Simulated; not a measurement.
Task: energies of removing a hydrogen of CH₇AlGeS, SMILES [AlH2][CH](S)[GeH3], with the program's Python interface. Give the script and its output. Level of theory (for the species named): CAM-B3LYP, def2-TZVP basis, multiplicity 1.

```yaml
atoms:
  - { symbol: Al, position_ang: [-1.0277, 1.4888, 0.5412] }
  - { symbol: C, position_ang: [-0.4510, -0.3455, 0.3141] }
  - { symbol: S, position_ang: [0.2274, -0.9204, 1.8697] }
  - { symbol: Ge, position_ang: [0.9810, -0.3974, -1.0841] }
  - { symbol: H, position_ang: [-1.7328, 2.2893, -0.7266] }
  - { symbol: H, position_ang: [-0.9060, 2.2936, 1.9305] }
  - { symbol: H, position_ang: [-1.2789, -0.9836, 0.0348] }
  - { symbol: H, position_ang: [0.4605, -2.2212, 1.4040] }
  - { symbol: H, position_ang: [0.3031, 0.1160, -2.3709] }
  - { symbol: H, position_ang: [2.1069, 0.4922, -0.6569] }
  - { symbol: H, position_ang: [1.3829, -1.8688, -1.2352] }
```

The script, `bde_ch7alges.py`:
```python
"""Cost of removing each kind of hydrogen from CH7AlGeS, fragments frozen."""

import dft as az


def energy(molecule, charge=0, unpaired=0):
    calc = molecule.calculation().basis(gaussian="def2-TZVP").functional("cam_b3lyp")
    if charge:
        calc = calc.charge(charge)
    if unpaired:
        calc = calc.spin("collinear", total=unpaired)
    report = calc.run().report
    if report["published_state_doubts"]:
        print("  doubts:", report["published_state_doubts"])
    return report["free_energy_ev"]

def without(molecule, index):
    rest = az.Crystal.molecule()
    for i, site in enumerate(molecule.cartesian_sites):
        if i != index:
            rest = rest.atom(site.symbol, site.position_ang)
    return rest


def main() -> None:
    ch7alges = (
        az.Crystal.molecule()
        .atom("Al", [-1.0277, 1.4888, 0.5412])
        .atom("C", [-0.451, -0.3455, 0.3141])
        .atom("S", [0.2274, -0.9204, 1.8697])
        .atom("Ge", [0.981, -0.3974, -1.0841])
        .atom("H", [-1.7328, 2.2893, -0.7266])
        .atom("H", [-0.906, 2.2936, 1.9305])
        .atom("H", [-1.2789, -0.9836, 0.0348])
        .atom("H", [0.4605, -2.2212, 1.404])
        .atom("H", [0.3031, 0.116, -2.3709])
        .atom("H", [2.1069, 0.4922, -0.6569])
        .atom("H", [1.3829, -1.8688, -1.2352])
    )

    whole = energy(ch7alges, 0)
    hydrogen = energy(az.Crystal.molecule().atom("H", (0, 0, 0)), 0, 1)
    print(f"E(molecule) = {whole:.5f} eV, E(H) = {hydrogen:.5f} eV")
    for index in [5, 6, 7]:
        radical = energy(without(ch7alges, index), 0, 1)
        print(f"H{index}: homolysis {23.060548 * (radical + hydrogen - whole):.1f} kcal/mol")


if __name__ == "__main__":
    main()
```

Output of `python bde_ch7alges.py`:
```text
E(molecule) = -75104.63966 eV, E(H) = -13.57334 eV
H5: homolysis 87.0 kcal/mol
H6: homolysis 100.4 kcal/mol
H7: homolysis 80.4 kcal/mol
```

Caveats:
- Total energies depend on the basis set; only differences at equal settings carry meaning.
- The geometry is a force-field or estimated start, not a minimum of this method, and the basis set is short of its limit. All parts are taken at fixed geometry, without zero-point energy.
- Run time: 60 s on 1 thread of Intel(R) Xeon(R) 6975P-C (Granite Rapids) (shared host), peak memory 1.2 GiB.

(Lines on the test bed's own set-up are left out of the output.)
